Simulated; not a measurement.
# Hf7PO16: the cost of one run

All numbers below are computed with an electronic-structure code (DFT PBEsol, scalar-relativistic, plane waves, PAW).

3 further runs of the same task are left out: 3 set aside as unsound or not needed. Runs told in other sessions of the task aren't counted.

## Step 1: The system as given

The cell holds 24 atoms (Hf7O16P): a = 6.691 Å, b = 7.264 Å, c = 7.264 Å, α = 90.91°, β = 116.23°, γ = 116.23°.

The coordinates of this cell stand in the input of its own run.

The host was relaxed before at PBEsol: a = 5.096 Å, b = 5.177 Å, c = 5.271 Å, α = 90.00°, β = 99.62°, γ = 90.00° (conventional cell), 11.424 Å³/atom.

Places, in fractions of the supercell: P in place of Hf at (0.292, 0.013, 0.556). The start keeps the symmetry of the ideal site.

Earlier runs gave the host's free energy in this supercell, -133802.304 eV, the gap of its unit cell over the zone, 3.97 eV, and ε0 = 18.23.

## Step 2: Charge 0, atoms relaxed

Contents of input.yaml:

```yaml
crystal:
  lattice:
    - [-4.2172844662, 0.0, -5.1949677708]
    - [5.0956762483, 5.1770571954, -0.0019235202]
    - [5.0956762483, -5.1770571954, -0.0019235202]
  atoms:
    - { symbol: P, position: [0.2918204177, 0.013006495, 0.555960659], spin: 0.125 }
    - { symbol: Hf, position: [0.2918204177, 0.513006495, 0.055960659] }
    - { symbol: Hf, position: [0.2081795823, 0.444039341, 0.486993505] }
    - { symbol: Hf, position: [0.2081795823, 0.944039341, 0.986993505] }
    - { symbol: Hf, position: [0.7081795823, 0.486993505, 0.944039341] }
    - { symbol: Hf, position: [0.7081795823, 0.986993505, 0.444039341] }
    - { symbol: Hf, position: [0.7918204177, 0.055960659, 0.013006495] }
    - { symbol: Hf, position: [0.7918204177, 0.555960659, 0.513006495] }
    - { symbol: O, position: [0.0200069734, 0.1044791359, 0.362662482], spin: 0.125 }
    - { symbol: O, position: [0.0200069734, 0.6044791359, 0.862662482] }
    - { symbol: O, position: [0.4799930266, 0.137337518, 0.8955208641], spin: 0.125 }
    - { symbol: O, position: [0.4799930266, 0.637337518, 0.3955208641] }
    - { symbol: O, position: [0.9799930266, 0.3955208641, 0.137337518] }
    - { symbol: O, position: [0.9799930266, 0.8955208641, 0.637337518], spin: 0.125 }
    - { symbol: O, position: [0.5200069734, 0.362662482, 0.6044791359], spin: 0.125 }
    - { symbol: O, position: [0.5200069734, 0.862662482, 0.1044791359] }
    - { symbol: O, position: [0.6591221479, 0.0338494335, 0.6965076059], spin: 0.125 }
    - { symbol: O, position: [0.6591221479, 0.5338494335, 0.1965076059] }
    - { symbol: O, position: [0.8408778521, 0.8034923941, 0.9661505665] }
    - { symbol: O, position: [0.8408778521, 0.3034923941, 0.4661505665] }
    - { symbol: O, position: [0.3408778521, 0.4661505665, 0.8034923941] }
    - { symbol: O, position: [0.3408778521, 0.9661505665, 0.3034923941], spin: 0.125 }
    - { symbol: O, position: [0.1591221479, 0.6965076059, 0.5338494335], spin: 0.125 }
    - { symbol: O, position: [0.1591221479, 0.1965076059, 0.0338494335] }
  host:
    lattice:
      - [5.0956762483, 0.0, -0.0019235202]
      - [0.0, 5.1770571954, 0.0]
      - [-0.8783917821, 0.0, 5.1968912911]
    atoms:
      - { symbol: Hf, position: [0.2771467363, 0.457045836, 0.7081795823] }
      - { symbol: Hf, position: [0.7228532637, 0.957045836, 0.7918204177] }
      - { symbol: Hf, position: [0.7228532637, 0.542954164, 0.2918204177] }
      - { symbol: Hf, position: [0.2771467363, 0.042954164, 0.2081795823] }
      - { symbol: O, position: [0.4471346445, 0.7418166539, 0.9799930266] }
      - { symbol: O, position: [0.5528653555, 0.2418166539, 0.5200069734] }
      - { symbol: O, position: [0.5528653555, 0.2581833461, 0.0200069734] }
      - { symbol: O, position: [0.4471346445, 0.7581833461, 0.4799930266] }
      - { symbol: O, position: [0.0712348915, 0.3373418277, 0.3408778521] }
      - { symbol: O, position: [0.9287651085, 0.8373418277, 0.1591221479] }
      - { symbol: O, position: [0.9287651085, 0.6626581723, 0.6591221479] }
      - { symbol: O, position: [0.0712348915, 0.1626581723, 0.8408778521] }
basis:
  ecutwfc: 420
  xc_grid: 2
kpoints:
  mp_grid: { grid: [2, 2, 2], shift: [0.5, 0.5, 0.5] }
hamiltonian:
  xc: pbesol
scf:
  occupations: { method: gaussian, width: 0.02 }
  lower_state_search: "off"
output:
  forces: true
  stress: false
  eigenvalues: true
  populations: true
  charged_corrections:
    defect_position: [0.29182042, 0.01300649, 0.55596066]
    epsilon: [[20.6256, 0.0, 1.3529], [0.0, 18.8206, 0.0], [1.3529, 0.0, 15.2574]]
  write_density: true
  write_potential: true
  elf: true
  volumetric_format: npy
magnetization:
  spin_polarized: true
relax:
  adjacent_minimum: "off"
  f_tol: 0.03
  max_steps: 40
```

On the command line:

```
> dft run input.yaml --threads 8 --pin off --max-ram 16384MiB --backend cpu --events-out ev --progress --plain --runs-dir out
```

Q: Estimate wall time and peak memory on 8 threads of Arm Neoverse V1, shared host.

About 1.7 min, with a peak of 1.9 GiB.
